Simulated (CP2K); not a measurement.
**[SiCl3]+ (SMILES Cl[Si+](Cl)Cl) at GFN1-xTB**

Aim: the energy change on altering one bond length of [SiCl3]+ at GFN1-xTB, from 2 runs. 

Program for the calculation: CP2K 2026.2.

4 further runs of the same task are left out: 1 that didn't finish, 3 set aside as unsound or not needed. Runs told in other sessions of the task aren't counted.

### 1 Starting point

The species is [SiCl3]+ (4 atoms), meant as a singlet with charge +1. As SMILES, `Cl[Si+](Cl)Cl`. The coordinates come from a PBE0-D4/def2-TZVP relaxation.

Bond lengths: Cl1–Si2 1.947 Å, Si2–Cl3 1.947 Å, Si2–Cl4 1.947 Å. Angles: Cl1–Si2–Cl3 120.0°, Cl1–Si2–Cl4 120.0°, Cl3–Si2–Cl4 120.0°.

### 2 A single-point energy at GFN1-xTB

File run.inp:

```
&FORCE_EVAL
  METHOD QUICKSTEP
  &DFT
    CHARGE 1
    MULTIPLICITY 1
    &QS
      METHOD XTB
      EPS_DEFAULT 1.0E-10
      &XTB
        GFN_TYPE 1
        CHECK_ATOMIC_CHARGES F
      &END
    &END
    ! no periodic images
    &POISSON
      PERIODIC NONE
      POISSON_SOLVER ANALYTIC
    &END
    ! SCF settings
    &SCF
      SCF_GUESS ATOMIC
      EPS_SCF 1.0E-07
      MAX_SCF 150
      ADDED_MOS 4
      &DIAGONALIZATION
        ALGORITHM STANDARD
      &END
      &MIXING
        METHOD BROYDEN_MIXING
        ALPHA 0.3
        NBUFFER 8
      &END
    &END
    &PRINT
      &MOMENTS
        PERIODIC F
        REFERENCE COM
        MAX_MOMENT 1
      &END
      &MO ON
        ENERGIES T
        OCCUPATION_NUMBERS T
        NDIGITS 6
        &EACH
          QS_SCF 0
        &END
        ADD_LAST NUMERIC
      &END
      &HIRSHFELD OFF
      &END
    &END
  &END
  &SUBSYS
    &CELL
      ABC [angstrom] 15.3 14 14.4
      PERIODIC NONE
    &END
    &COORD
      Cl     5.986000     6.066500     8.415600
      Si     7.542000     6.688700     7.424600
      Cl     9.314000     6.019200     7.874200
      Cl     7.326000     7.980800     5.984400
    &END
  &END
&END

&GLOBAL
  PROJECT_NAME run
  RUN_TYPE ENERGY
  PRINT_LEVEL MEDIUM
&END
```

Command:

```console
$ OMP_NUM_THREADS=1 cp2k.psmp -i run.inp -o run.out
```

The program printed:

```text
CP2K| version string:                                       CP2K version 2026.2
[...]
 GLOBAL| Method name                                                        CP2K
[...]
 GLOBAL| Run type                                                         ENERGY
[...]
                             - Atoms:                                          4
[...]
                             - Spherical basis functions:                     36
[...]
 Number of electrons:                                                         24
[...]
     1 NoMix/Diag. 0.30E+00    0.0     0.54768306       -14.3211545925 -1.43E+01
[...]
    30 Broy./Diag. 0.30E+00    0.0     0.00000008       -14.3457894734 -1.35E-08
  *** SCF run converged in    30 steps ***
[...]
 TB_DIPOLE| Moment [Debye]          0.00005942      -0.00016422      -0.00021426
 TB_DIPOLE| Derivative [a.u.]       0.00000000       0.00000000       0.00000000
[...]
 ENERGY| Total FORCE_EVAL ( QS ) energy [hartree]            -14.345789473395564
[...]
```

Run time: 0.3 s. Hardware: 1 thread of Arm Neoverse V2, shared host.

### 3 The distorted shape, same level

File qs.inp:

```
&GLOBAL
  PROJECT qs
  RUN_TYPE ENERGY
  PRINT_LEVEL MEDIUM
&END GLOBAL

&FORCE_EVAL
  METHOD Quickstep
  &DFT
    CHARGE 1
    MULTIPLICITY 1
    &QS
      METHOD XTB
      EPS_DEFAULT 1.0E-10
      &XTB
        GFN_TYPE 1
        CHECK_ATOMIC_CHARGES F
      &END XTB
    &END QS
    &POISSON
      PERIODIC NONE
      POISSON_SOLVER ANALYTIC
    &END POISSON
    &SCF
      SCF_GUESS ATOMIC
      EPS_SCF 1.0E-07
      MAX_SCF 150
      ADDED_MOS 4
      &DIAGONALIZATION
        ALGORITHM STANDARD
      &END DIAGONALIZATION
      &MIXING
        METHOD BROYDEN_MIXING
        ALPHA 0.3
        NBUFFER 8
      &END MIXING
    &END SCF
    &PRINT
      &MOMENTS
        PERIODIC F
        REFERENCE COM
        MAX_MOMENT 1
      &END MOMENTS
      &MO ON
        ENERGIES T
        OCCUPATION_NUMBERS T
        NDIGITS 6
        &EACH
          QS_SCF 0
        &END EACH
        ADD_LAST NUMERIC
      &END MO
      &HIRSHFELD OFF
      &END HIRSHFELD
    &END PRINT
  &END DFT
  &SUBSYS
    &CELL
      ABC [angstrom] 15.3 14.2 14.6
      PERIODIC NONE
    &END CELL
    &COORD
      Cl     5.986000     6.069598     8.623609
      Si     7.542000     6.691798     7.632609
      Cl     9.314000     6.022298     8.082209
      Cl     7.293602     8.177702     5.976391
    &END COORD
  &END SUBSYS
&END FORCE_EVAL
```

Command:

```console
$ OMP_NUM_THREADS=1 cp2k.psmp qs.inp > qs.out
```

The program printed:

```text
CP2K| version string:                                       CP2K version 2026.2
[...]
 GLOBAL| Method name                                                        CP2K
[...]
 GLOBAL| Run type                                                         ENERGY
[...]
                             - Atoms:                                          4
[...]
                             - Spherical basis functions:                     36
[...]
 Number of electrons:                                                         24
[...]
     1 NoMix/Diag. 0.30E+00    0.0     0.77512926       -14.2730064860 -1.43E+01
[...]
    36 Broy./Diag. 0.30E+00    0.0     0.00000006       -14.3206616030  7.80E-08
  *** SCF run converged in    36 steps ***
[...]
 TB_DIPOLE| Moment [Debye]          0.17081967      -1.02171095       1.13855731
 TB_DIPOLE| Derivative [a.u.]       0.00000000       0.00000000       0.00000000
[...]
 ENERGY| Total FORCE_EVAL ( QS ) energy [hartree]            -14.320661603000838
[...]
```

Wall time 0.3 s (1 thread of Arm Neoverse V2, shared host).

### 4 What came out

Level: GFN1-xTB.

| quantity | value |
| --- | --- |
| first shape: total energy | -14.34579 Eh |
| first shape: HOMO energy | -17.62 eV |
| first shape: LUMO energy | -12.52 eV |
| first shape: HOMO–LUMO gap | 5.11 eV |
| first shape: dispersion energy | -5.75 kJ/mol |
| distorted shape: total energy | -14.32066 Eh |
| distorted shape: HOMO energy | -17.24 eV |
| distorted shape: LUMO energy | -13.29 eV |
| distorted shape: HOMO–LUMO gap | 3.95 eV |
| distorted shape: dispersion energy | -5.67 kJ/mol |
| energy change with the Si2–Cl4 bond stretched from 1.947 to 2.239 Å | 0.684 eV |

**Reading.** With the Si2–Cl4 bond stretched from 1.947 to 2.239 Å the energy rises by 0.68 eV (15.8 kcal/mol). The first shape isn't relaxed at this level, so the change isn't measured from a minimum.
